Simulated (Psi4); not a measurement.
**CHBrF2 (bromodifluoromethane): PBE0/cc-pVTZ (density fitting with def2-universal-jkfit, sweep point 3)**

Aim: the vertical ionisation energy of CHBrF2 (bromodifluoromethane) at PBE0/cc-pVTZ (density fitting with def2-universal-jkfit, sweep point 3), from 2 runs. 

The results are computed with Psi4 1.11.

8 further runs of the same task are left out: 2 for a known fault of the program, 4 that didn't finish, 2 set aside as unsound or not needed.

### 1 The structure to begin with

CHBrF2: 5 atoms, total charge 0, spin state singlet. SMILES: `FC(F)Br`. The shape is that of a PBE0-D4/def2-TZVP optimisation.

Bond lengths: F1–C2 1.332 Å, C2–F3 1.332 Å, C2–Br4 1.938 Å, C2–H5 1.090 Å. Angles: F1–C2–F3 108.5°, F1–C2–Br4 109.7°, F3–C2–Br4 109.7°, F1–C2–H5 110.3°, F3–C2–H5 110.3°, Br4–C2–H5 108.2°.

### 2 A single-point energy at PBE0/cc-pVTZ (density fitting with def2-universal-jkfit, sweep point 3)

File calc.dat:

```
memory 1.6 GB

molecule mol {
  0 1
  F      0.174340    -0.623850     1.201130
  C      0.141760     0.019230     0.034970
  F      0.707870    -0.753840    -0.890480
  Br    -1.695370     0.389750    -0.456680
  H      0.671400     0.968700     0.111060
  symmetry c1
}

set {
  puream true
  scf_type df
  dft_radial_points 99
  dft_spherical_points 590
  df_basis_scf def2-universal-jkfit
}

energy_value, wavefunction = energy("pbe0/cc-pVTZ", return_wfn=True)
```

Started as:

```bash
$ psi4 -n 1 calc.dat calc.out
```

calc.out:

```text
[...]
  Running in c1 symmetry.
[...]
  Nuclear repulsion =  258.805637758764249
[...]
  Multiplicity = 1
[...]
  Nalpha       = 30
  Nbeta        = 30
[...]
    Number of basis functions: 147
[...]
   @DF-RKS iter   1: -2811.88876468777380   -1.38843e+00   7.98129e-03 ADIIS/DIIS
[...]
   @DF-RKS iter   8: -2812.14826281584556   -4.95288e-08   4.52197e-07 DIIS
[...]
    Orbital Energies [Eh]
    ---------------------
    Doubly Occupied:
       1A   -483.281966     2A    -62.681937     3A    -56.455447
       4A    -56.452056     5A    -56.452027     6A    -24.818063
       7A    -24.818057     8A    -10.453281     9A     -8.797617
      10A     -6.607640    11A     -6.596581    12A     -6.596465
      13A     -2.694168    14A     -2.690925    15A     -2.690833
      16A     -2.681778    17A     -2.681777    18A     -1.335579
      19A     -1.272172    20A     -0.845853    21A     -0.722846
      22A     -0.612454    23A     -0.606510    24A     -0.562381
      25A     -0.479752    26A     -0.460802    27A     -0.455856
      28A     -0.378122    29A     -0.324162    30A     -0.323359
[...]
  @DF-RKS Final Energy: -2812.14826281584556
   => Energetics <=
    Nuclear Repulsion Energy =            258.8056377587642487
    One-Electron Energy =               -4428.0296145946431352
    Two-Electron Energy =                1445.7938543504931204
    DFT Exchange-Correlation Energy =     -88.7181403304602014
    Empirical Dispersion Energy =           0.0000000000000000
    VV10 Nonlocal Energy =                  0.0000000000000000
    Total Energy =                      -2812.1482628158455555
[...]
 Multipole Moments:
 ------------------------------------------------------------------------------------
     Multipole            Electronic (a.u.)      Nuclear  (a.u.)        Total (a.u.)
 ------------------------------------------------------------------------------------
 L = 1.  Multiply by 2.5417464519 to convert [e a0] to [Debye]
 Dipole X            :         -5.5303517            5.8091843            0.2788325
 Dipole Y            :          1.1172322           -0.6585486            0.4586837
 Dipole Z            :         -1.4801066            1.5227463            0.0426397
 Magnitude           :                                                    0.5384760
[...]
```

It took 23 s on 1 thread of Intel Xeon at 2.70GHz, shared host; peak memory 1.7 GiB.

### 3 The doublet cation

File chbrf2.inp:

```
memory 1.6 GB

molecule molecule1 {
  1 2
  F      0.174340    -0.623850     1.201130
  C      0.141760     0.019230     0.034970
  F      0.707870    -0.753840    -0.890480
  Br    -1.695370     0.389750    -0.456680
  H      0.671400     0.968700     0.111060
  symmetry c1
}

set globals {
  basis cc-pVTZ
  reference uks
  puream true
  scf_type df
  dft_radial_points 99
  dft_spherical_points 590
  df_basis_scf def2-universal-jkfit
  maxiter 100
}

E, wfn = energy("pbe0", return_wfn=True)
```

Started as:

```bash
$ psi4 -i chbrf2.inp -o chbrf2.out -n 1
```

chbrf2.out:

```text
[...]
  Running in c1 symmetry.
[...]
  Nuclear repulsion =  258.805637758764249
[...]
  Multiplicity = 2
[...]
  Nalpha       = 30
  Nbeta        = 29
[...]
    Number of basis functions: 147
[...]
   @DF-UKS iter   1: -2811.54991579003263   -1.04958e+00   7.11412e-03 DIIS/ADIIS
[...]
   @DF-UKS iter   9: -2811.72796925547391   -7.93589e-08   6.26526e-07 DIIS
[...]
   @S^2 Observed:                7.539351479E-01
[...]
    Orbital Energies [Eh]
    ---------------------
    Alpha Occupied:
       1A   -483.644272     2A    -63.041311     3A    -56.817598
       4A    -56.812933     5A    -56.809696     6A    -25.043766
       7A    -25.043759     8A    -10.702180     9A     -9.157019
      10A     -6.971439    11A     -6.959298    12A     -6.948736
      13A     -3.056713    14A     -3.055426    15A     -3.046762
      16A     -3.038639    17A     -3.037393    18A     -1.559311
      19A     -1.493578    20A     -1.176265    21A     -0.970247
      22A     -0.844205    23A     -0.827445    24A     -0.815895
      25A     -0.701793    26A     -0.699871    27A     -0.675799
      28A     -0.673336    29A     -0.632052    30A     -0.630665
    Alpha Virtual:
[...]
  @DF-UKS Final Energy: -2811.72796925547391
   => Energetics <=
    Nuclear Repulsion Energy =            258.8056377587642487
    One-Electron Energy =               -4410.0838663376289333
    Two-Electron Energy =                1428.0080417762580964
    DFT Exchange-Correlation Energy =     -88.4577824528672778
    Empirical Dispersion Energy =           0.0000000000000000
    VV10 Nonlocal Energy =                  0.0000000000000000
    Total Energy =                      -2811.7279692554734538
[...]
 Multipole Moments:
 ------------------------------------------------------------------------------------
     Multipole            Electronic (a.u.)      Nuclear  (a.u.)        Total (a.u.)
 ------------------------------------------------------------------------------------
 L = 1.  Multiply by 2.5417464519 to convert [e a0] to [Debye]
 Dipole X            :         -6.1165607            5.8091843           -0.3073765
 Dipole Y            :          1.5254137           -0.6585486            0.8668652
 Dipole Z            :         -1.6550068            1.5227463           -0.1322606
 Magnitude           :                                                    0.9292084
[...]
```

Wall time 30 s (1 thread of Intel Xeon at 2.70GHz, shared host); peak memory 1.7 GiB.

### 4 Results

At PBE0/cc-pVTZ (density fitting with def2-universal-jkfit, sweep point 3):

```
                                          quantity           value
                      singlet CHBrF2: total energy  -2812.14826 Eh
                     singlet CHBrF2: dipole moment          1.37 D
                       singlet CHBrF2: HOMO energy        -8.80 eV
                       singlet CHBrF2: LUMO energy        -0.48 eV
                     singlet CHBrF2: HOMO–LUMO gap         8.32 eV
                      doublet cation: total energy  -2811.72797 Eh
doublet cation: HOMO energy (highest over α and β)       -16.80 eV
 doublet cation: LUMO energy (lowest over α and β)       -14.01 eV
                              doublet cation: ⟨S²⟩           0.754
vertical ionisation energy (to the doublet cation)       11.437 eV
```

Removing an electron at fixed nuclei costs 11.44 eV (1103 kJ/mol). The negative HOMO energy of the first species, 8.80 eV, lies 2.64 eV below that difference.
